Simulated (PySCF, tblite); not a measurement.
# C₇H₁₄AsB: geometry, infrared bands and NMR shifts

Aim: predict the infrared bands and NMR shifts of C₇H₁₄AsB (`C[AsH2+][BH2-]CC#CC1CC1`).

Computed with tblite 0.8.0 and PySCF 2.14.0, with density-fitted response routines of our own, on a single molecule in the gas phase. Atoms count from 0, in the outputs and in this text.

**1. The molecule as given**

23 atoms, charge 0, multiplicity 1; geometry from: force field or distance geometry start.

Bonds of the start (Å): C0–As1 1.95, As1–B2 2.06, B2–C3 1.59, C3–C4 1.45, C4–C5 1.21, C5–C6 1.47, C6–C7 1.51, C7–C8 1.51, C8–C6 1.51, C0–H9 1.10, C0–H10 1.12, C0–H11 1.11, As1–H12 1.58, As1–H13 1.57, B2–H14 1.19, B2–H15 1.19, C3–H16 1.11, C3–H17 1.12, C6–H18 1.10, C7–H19 1.11, C7–H20 1.11, C8–H21 1.11, C8–H22 1.13.

**2. Geometry optimisation with GFN2-xTB**

What the job is given:

```
{"job": {"kind": "relax", "xc": "GFN2-xTB", "basis": "xTB"}, "charge": 0, "multiplicity": 1}
C     -1.576900     1.553100     0.752700
As    -0.974400     0.529600     2.304700
B     -1.358900    -1.357500     1.577900
C     -0.006600    -2.105000     1.187300
C      0.634400    -1.478200     0.049000
C      1.156700    -0.945700    -0.906700
C      1.800600    -0.287500    -2.056100
C      0.866600     0.577100    -2.873200
C      1.872400     1.220200    -1.941900
H     -1.014500     1.251400    -0.139900
H     -2.668100     1.363700     0.581900
H     -1.431700     2.634300     0.944100
H     -2.034200     0.906200     3.409400
H      0.575400     0.790900     2.290800
H     -1.944800    -1.968300     2.414700
H     -2.077000    -1.274100     0.628800
H     -0.231300    -3.166800     0.950500
H      0.687600    -2.093900     2.061100
H      2.628900    -0.782500    -2.593700
H     -0.186000     0.636800    -2.515800
H      1.127000     0.655200    -3.947600
H      2.730800     1.687200    -2.464500
H      1.419100     1.680800    -1.020600
```

On the command line:

```sh
$ OMP_NUM_THREADS=1 python probes_run.py task.json out
```

One launch serves the whole session: the jobs run in the order shown.

Standard output:

```text
step      E/eV     max force
  0    -695.91979    1.848
  1    -696.19450    1.428
  2    -696.48727    4.961
  3    -696.58772    5.353
  4    -696.77846    1.024
  5    -696.89464    0.811
  6    -697.01256    1.270
  7    -697.04478    0.659
  8    -697.08199    0.500
  9    -697.10642    0.837
 10    -697.13369    0.656
 11    -697.14822    0.287
 12    -697.15713    0.221
 13    -697.16279    0.340
 14    -697.16709    0.234
 15    -697.17042    0.122
 16    -697.17359    0.172
 17    -697.17691    0.241
 18    -697.18019    0.190
 19    -697.18324    0.130
 20    -697.18623    0.126
 21    -697.18908    0.209
 22    -697.19139    0.180
 23    -697.19308    0.088
 24    -697.19446    0.094
 25    -697.19596    0.129
 26    -697.19792    0.157
 27    -697.20048    0.180
 28    -697.20337    0.171
 29    -697.20601    0.156
 30    -697.20825    0.117
 31    -697.21010    0.106
 32    -697.21185    0.111
 33    -697.21385    0.160
 34    -697.21566    0.146
 35    -697.21700    0.109
 36    -697.21819    0.093
 37    -697.21966    0.133
 38    -697.22119    0.153
 39    -697.22226    0.103
 40    -697.22284    0.053
 41    -697.22328    0.047
 42    -697.22385    0.090
 43    -697.22447    0.094
 44    -697.22489    0.051
 45    -697.22508    0.032
 46    -697.22524    0.034
 47    -697.22549    0.065
 48    -697.22584    0.080
 49    -697.22623    0.066
 50    -697.22657    0.043
 51    -697.22687    0.052
 52    -697.22720    0.071
 53    -697.22758    0.070
 54    -697.22791    0.045
 55    -697.22816    0.043
 56    -697.22839    0.045
 57    -697.22871    0.065
 58    -697.22922    0.080
 59    -697.22989    0.072
 60    -697.23059    0.054
 61    -697.23130    0.061
 62    -697.23220    0.093
 63    -697.23347    0.127
 64    -697.23492    0.121
 65    -697.23611    0.067
 66    -697.23684    0.052
 67    -697.23730    0.055
 68    -697.23790    0.062
 69    -697.23869    0.059
 70    -697.23941    0.047
 71    -697.23992    0.047
 72    -697.24032    0.047
 73    -697.24075    0.062
 74    -697.24122    0.057
 75    -697.24162    0.040
 76    -697.24193    0.037
 77    -697.24224    0.040
 78    -697.24268    0.041
 79    -697.24323    0.052
 80    -697.24374    0.060
 81    -697.24412    0.044
 82    -697.24441    0.037
 83    -697.24466    0.036
 84    -697.24491    0.050
 85    -697.24517    0.054
 86    -697.24550    0.052
 87    -697.24592    0.048
 88    -697.24637    0.044
 89    -697.24677    0.043
 90    -697.24710    0.041
 91    -697.24744    0.052
 92    -697.24782    0.051
 93    -697.24816    0.054
 94    -697.24840    0.036
 95    -697.24858    0.035
 96    -697.24876    0.031
 97    -697.24891    0.030
 98    -697.24903    0.026
 99    -697.24911    0.020
100    -697.24919    0.022
101    -697.24930    0.028
102    -697.24948    0.031
103    -697.24971    0.028
104    -697.24993    0.034
105    -697.25011    0.036
106    -697.25027    0.033
107    -697.25048    0.037
108    -697.25073    0.071
109    -697.25095    0.081
110    -697.25118    0.035
111    -697.25143    0.051
112    -697.25162    0.034
113    -697.25180    0.027
114    -697.25193    0.029
115    -697.25203    0.024
116    -697.25213    0.022
117    -697.25228    0.025
118    -697.25243    0.024
119    -697.25254    0.020
120    -697.25262    0.020
121    -697.25269    0.017
122    -697.25274    0.015
123    -697.25279    0.016
124    -697.25283    0.015
125    -697.25288    0.016
126    -697.25293    0.013
127    -697.25297    0.014
128    -697.25300    0.012
129    -697.25305    0.013
130    -697.25309    0.016
131    -697.25313    0.016
132    -697.25317    0.016
133    -697.25322    0.016
134    -697.25328    0.019
135    -697.25338    0.024
136    -697.25348    0.021
137    -697.25356    0.018
138    -697.25364    0.018
139    -697.25373    0.022
140    -697.25383    0.025
141    -697.25390    0.016
142    -697.25393    0.009
```

Relaxation path: (not every step is listed)

```tsv
step	energy from step 0 (eV)	largest force (eV/Å)
0	0.0000	1.8477
1	-0.2747	1.4282
2	-0.5675	4.9609
3	-0.6679	5.3525
4	-0.8587	1.0239
5	-0.9748	0.8110
6	-1.0928	1.2704
7	-1.1250	0.6593
8	-1.1622	0.5002
20	-1.2664	0.1258
32	-1.2921	0.1109
44	-1.3051	0.0514
56	-1.3086	0.0452
68	-1.3181	0.0625
80	-1.3239	0.0598
92	-1.3280	0.0509
104	-1.3301	0.0340
116	-1.3323	0.0224
128	-1.3332	0.0122
137	-1.3338	0.0178
138	-1.3338	0.0182
139	-1.3339	0.0224
140	-1.3340	0.0252
141	-1.3341	0.0158
142	-1.3341	0.0088
```

Distances of close pairs at the start and the end, largest changes first:

```tsv
bond	before (Å)	after (Å)	change (Å)
As1–B2	2.058	2.148	+0.089
As1–H13	1.572	1.486	-0.086
As1–H12	1.577	1.496	-0.081
C8–H22	1.125	1.082	-0.043
B2–C3	1.594	1.635	+0.041
C5–C6	1.473	1.433	-0.040
C7–H19	1.113	1.080	-0.033
C0–H10	1.121	1.092	-0.029
```

The final coordinates are the input of the step that follows.

**3. Harmonic vibrations with GFN2-xTB**

What the job is given:

```
{"job": {"kind": "ir", "xc": "GFN2-xTB", "basis": "xTB"}, "charge": 0, "multiplicity": 1}
C     -1.589365     1.557209     0.457948
As    -0.809781     0.451704     1.864027
B     -1.393838    -1.611131     1.734813
C     -0.084842    -2.375073     1.121942
C      0.535676    -1.594193     0.073017
C      1.062080    -0.922629    -0.777176
C      1.710630    -0.154832    -1.798576
C      0.892552     0.693047    -2.736580
C      1.728828     1.347086    -1.683204
H     -1.366773     1.096179    -0.504101
H     -2.673620     1.560917     0.588005
H     -1.221216     2.582225     0.470254
H     -1.159562     1.323300     3.028022
H      0.593478     0.940331     1.834262
H     -1.699029    -1.941902     2.834073
H     -2.311621    -1.509634     0.978189
H     -0.364814    -3.350092     0.716648
H      0.668673    -2.554028     1.896605
H      2.596738    -0.628551    -2.208728
H     -0.180560     0.691996    -2.615096
H      1.212335     0.765820    -3.765466
H      2.622652     1.872421    -1.984483
H      1.226627     1.786815    -0.831395
```

Standard output:

```text
mode    cm-1     km/mol
  1      40.5      3.25
  2      50.2      0.51
  3      60.8      0.89
  4      79.8      1.48
  5     119.2      2.29
  6     129.7      3.18
  7     140.7      1.02
  8     156.6      2.12
  9     198.7      3.51
 10     253.6      1.73
 11     278.5      1.58
 12     302.2     18.29
 13     406.1      0.31
 14     445.2      1.14
 15     454.4      5.27
 16     589.8     72.27
 17     620.2      0.44
 18     639.5     32.00
 19     665.4     15.81
 20     724.8      2.47
 21     802.0      9.01
 22     805.8      1.13
 23     840.8      3.22
 24     849.0    206.58
 25     851.4     25.40
 26     888.0     84.00
 27     944.1     16.27
 28     950.6     12.07
 29     963.6    250.10
 30     983.9      6.08
 31    1031.8     23.17
 32    1040.7     14.95
 33    1061.9      2.01
 34    1069.2      7.34
 35    1081.9      0.13
 36    1131.2      7.51
 37    1153.8      0.13
 38    1181.7     44.95
 39    1193.6     42.85
 40    1237.0     23.25
 41    1245.9     14.98
 42    1290.5      2.36
 43    1378.8      3.26
 44    1428.3      1.30
 45    1435.0      0.03
 46    1441.3      2.23
 47    1455.7      3.60
 48    1481.5      0.41
 49    1954.2    624.67
 50    2013.6    501.12
 51    2366.5     21.73
 52    2410.1    147.34
 53    2465.8    200.69
 54    2921.0     57.13
 55    2960.1     17.91
 56    2966.0     60.03
 57    2982.2      7.93
 58    2990.7     18.24
 59    3012.4     33.52
 60    3057.9     32.31
 61    3084.7     24.18
 62    3085.8     18.24
 63    3102.0     88.22
```

The strongest bands and the atoms that carry them (share of the mass-weighted mode):

```tsv
cm⁻¹	km/mol	atoms
849	206.6	H11 28 %, H13 13 %, C0 12 %, H10 11 %
888	84.0	H9 25 %, H12 24 %, H10 19 %, C0 15 %
964	250.1	H12 29 %, H13 28 %, H15 15 %
1954	624.7	H12 98 %
2014	501.1	H13 98 %
2410	147.3	H15 92 %
2466	200.7	H14 92 %
3102	88.2	H21 32 %, H19 27 %, H20 26 %
```

**4. NMR shieldings: PBE0/pcSseg-1**

Same as in step 3 but for these lines:

```diff
@@ -1,2 +1,2 @@
-{"job": {"kind": "ir", "xc": "GFN2-xTB", "basis": "xTB"}, "charge": 0, "multiplicity": 1}
+{"job": {"kind": "nmr", "xc": "PBE0", "basis": "pcSseg-1"}, "charge": 0, "multiplicity": 1}
 C     -1.589365     1.557209     0.457948
```

Level: GIAO PBE0/pcSseg-1 NMR shielding, non-relativistic, gas phase.

Standard output:

```text
coarse grid: 83384 points
cycle   1  E = -2534.7663006370  dE =  2.677e-01  |g| = 8.791e-01  |ddm| = 4.752e+00
cycle   2  E = -2534.7581638294  dE =  8.137e-03  |g| = 8.020e-01  |ddm| = 1.375e+00
cycle   3  E = -2534.8597223350  dE = -1.016e-01  |g| = 1.380e-01  |ddm| = 8.049e-01
cycle   4  E = -2534.8615172664  dE = -1.795e-03  |g| = 1.024e-01  |ddm| = 1.795e-01
cycle   5  E = -2534.8640123121  dE = -2.495e-03  |g| = 1.461e-02  |ddm| = 8.773e-02
cycle   6  E = -2534.8640650702  dE = -5.276e-05  |g| = 3.722e-03  |ddm| = 1.854e-02
cycle   7  E = -2534.8640686053  dE = -3.535e-06  |g| = 9.030e-04  |ddm| = 4.789e-03
final grid: 177952 points
cycle   8  E = -2534.8640228993  dE = -1.032e-07  |g| = 9.472e-04  |ddm| = 6.317e-03
cycle   9  E = -2534.8640228018  dE =  9.743e-08  |g| = 1.117e-03  |ddm| = 2.052e-03
cycle  10  E = -2534.8640231298  dE = -3.280e-07  |g| = 1.044e-04  |ddm| = 1.082e-03
cycle  11  E = -2534.8640231325  dE = -2.658e-09  |g| = 3.586e-05  |ddm| = 1.465e-04
cycle  12  E = -2534.8640231328  dE = -2.665e-10  |g| = 1.061e-05  |ddm| = 3.578e-05
converged SCF energy = -2534.8640231328

GIAO shielding tensors (ppm)
atom      isotropic    diamagn.    paramagn.     s11        s22        s33       span
  0 C      181.164     251.705     -70.541    172.334    177.367    193.791     21.457
  1 As    1587.509    2879.226   -1291.717   1495.240   1528.433   1738.853    243.612
  2 B      120.098     185.094     -64.995     99.339    119.254    141.702     42.363
  3 C      182.271     252.081     -69.810    172.245    178.394    196.174     23.928
  4 C       93.747     268.991    -175.245     -8.156     18.950    270.447    278.602
  5 C       99.391     258.178    -158.787     10.843     26.393    260.938    250.095
  6 C      184.060     257.762     -73.703    154.577    168.293    229.309     74.732
  7 C      176.101     256.566     -80.465    143.874    173.350    211.078     67.204
  8 C      177.031     253.739     -76.708    145.205    173.481    212.406     67.201
  9 H       30.465      33.605      -3.140     24.673     28.782     37.939     13.266
 10 H       30.567      29.213       1.354     25.102     27.456     39.143     14.041
 11 H       30.362      30.350       0.012     25.864     26.412     38.809     12.945
 12 H       27.740      29.707      -1.967     20.330     22.076     40.813     20.483
 13 H       27.455      32.446      -4.991     20.810     23.469     38.085     17.276
 14 H       29.143      28.892       0.251     24.728     28.574     34.128      9.401
 15 H       29.233      29.265      -0.032     25.253     28.385     34.061      8.808
 16 H       30.038      28.036       2.002     24.458     27.693     37.961     13.503
 17 H       30.019      29.539       0.480     25.413     27.923     36.721     11.307
 18 H       30.269      30.736      -0.467     22.032     27.687     41.089     19.057
 19 H       31.286      32.985      -1.700     24.937     30.288     38.632     13.696
 20 H       31.040      30.670       0.370     24.980     26.359     41.782     16.803
 21 H       31.087      30.961       0.126     24.935     26.561     41.766     16.831
 22 H       31.464      34.206      -2.742     24.567     29.466     40.359     15.791
```

Run time: 1.9 min. Hardware: 1 thread of Intel Xeon at 2.70GHz, shared host; peak memory 1.2 GiB.

Shifts follow as δ = σ(reference) − σ, with reference shieldings (ppm) from runs at the same level and on the same kind of geometry: ¹H TMS 31.72, ¹³C TMS 186.9, ¹¹B BF3·OEt2 100.1, ⁷⁵As AsH3 1989. The references are single molecules in the gas phase. Shifts against hydride references such as AlH4− lie on their own scale. Atoms listed in one row are averaged.

```tsv
atoms	environment	σ (ppm)	δ (ppm)
C4	alkyne carbon	93.7	93.2
C5	alkyne carbon	99.4	87.5
C7, C8	three-membered-ring carbon	176.6	10.4
C0	methyl carbon bonded to As	181.2	5.8
C3	propargylic sp3 CH2 bonded to B	182.3	4.7
C6	three-membered-ring carbon	184.1	2.9
H12, H13	hydrogen on an arsenic bonded to C, B	27.60	4.12
H14, H15	hydrogen on a boron bonded to C, As	29.19	2.53
H16, H17	hydrogen on a propargylic sp3 CH2 bonded to B	30.03	1.69
H18	hydrogen on a three-membered-ring carbon	30.27	1.45
H9, H10, H11	hydrogen on a methyl carbon bonded to As	30.46	1.25
H20, H21	hydrogen on a three-membered-ring carbon	31.06	0.65
H19, H22	hydrogen on a three-membered-ring carbon	31.37	0.34
As1	arsenic bonded to C, B, 2 H	1588	401
B2	boron bonded to C, As, 2 H	120.1	-20.0
```

Charges from the same density, by scheme (e):

```tsv
atoms	Mulliken	IAO	Hirshfeld	ESP fit
C0	-0.43	-0.61	-0.15	-0.46
As1	-0.01	0.70	0.38	0.38
B2	0.07	-0.36	-0.06	0.08
C3	-0.30	-0.39	-0.13	-0.22
C4	-0.15	-0.06	-0.06	-0.04
C5	-0.03	-0.12	-0.08	-0.28
C6	-0.35	-0.14	-0.03	0.10
C7, C8	-0.19	-0.28	-0.08	-0.32
```

Mayer bond orders: C0–As1 1.05, As1–B2 0.59, B2–C3 0.88, C3–C4 1.16, C4–C5 2.50, C5–C6 1.11, C6–C7 0.94, C7–C8 0.98, C8–C6 0.93.

Ring of atoms C6, C7, C8: NICS(0) -43.7, NICS(1) -8.6, NICS(1)zz -24.9 ppm (means of both faces).

In rings of three or four atoms NICS is ruled by the nearby σ bonds, so it says little on aromaticity.

**5. Outcome**

```
                                                               quantity                                         value
                              strongest single infrared mode (GFN2-xTB)                         1954 cm⁻¹, 625 km/mol
                                           zero-point energy (GFN2-xTB)                                112.9 kcal/mol
¹³C shifts against TMS (PBE0/pcSseg-1, means over atoms taken as alike)           93.2, 87.5, 10.4, 5.8, 4.7, 2.9 ppm
 ¹H shifts against TMS (PBE0/pcSseg-1, means over atoms taken as alike)  4.12, 2.53, 1.69, 1.45, 1.25, 0.65, 0.34 ppm
                               ⁷⁵As shifts against AsH3 (PBE0/pcSseg-1)                                       401 ppm
                            ¹¹B shifts against BF3·OEt2 (PBE0/pcSseg-1)                                     -20.0 ppm
```

**Reading.** Over 142 steps the energy fell by 1.334 eV; of the close pairs, As1–B2 changed most, 2.058 to 2.148 Å. No mode is imaginary among the 63: a minimum at this level. The strongest single mode, at 1954 cm⁻¹, moves mainly H12. GFN2-xTB is a fitted tight-binding method: band positions and strengths are rough. Its intensities can rank the bands wrongly. At PBE0/pcSseg-1: The widest tensor belongs to C4: span 279 ppm, with a paramagnetic part of -175 ppm. Spin-orbit coupling is left out, which matters for shieldings and couplings at and beside the heavy atoms.
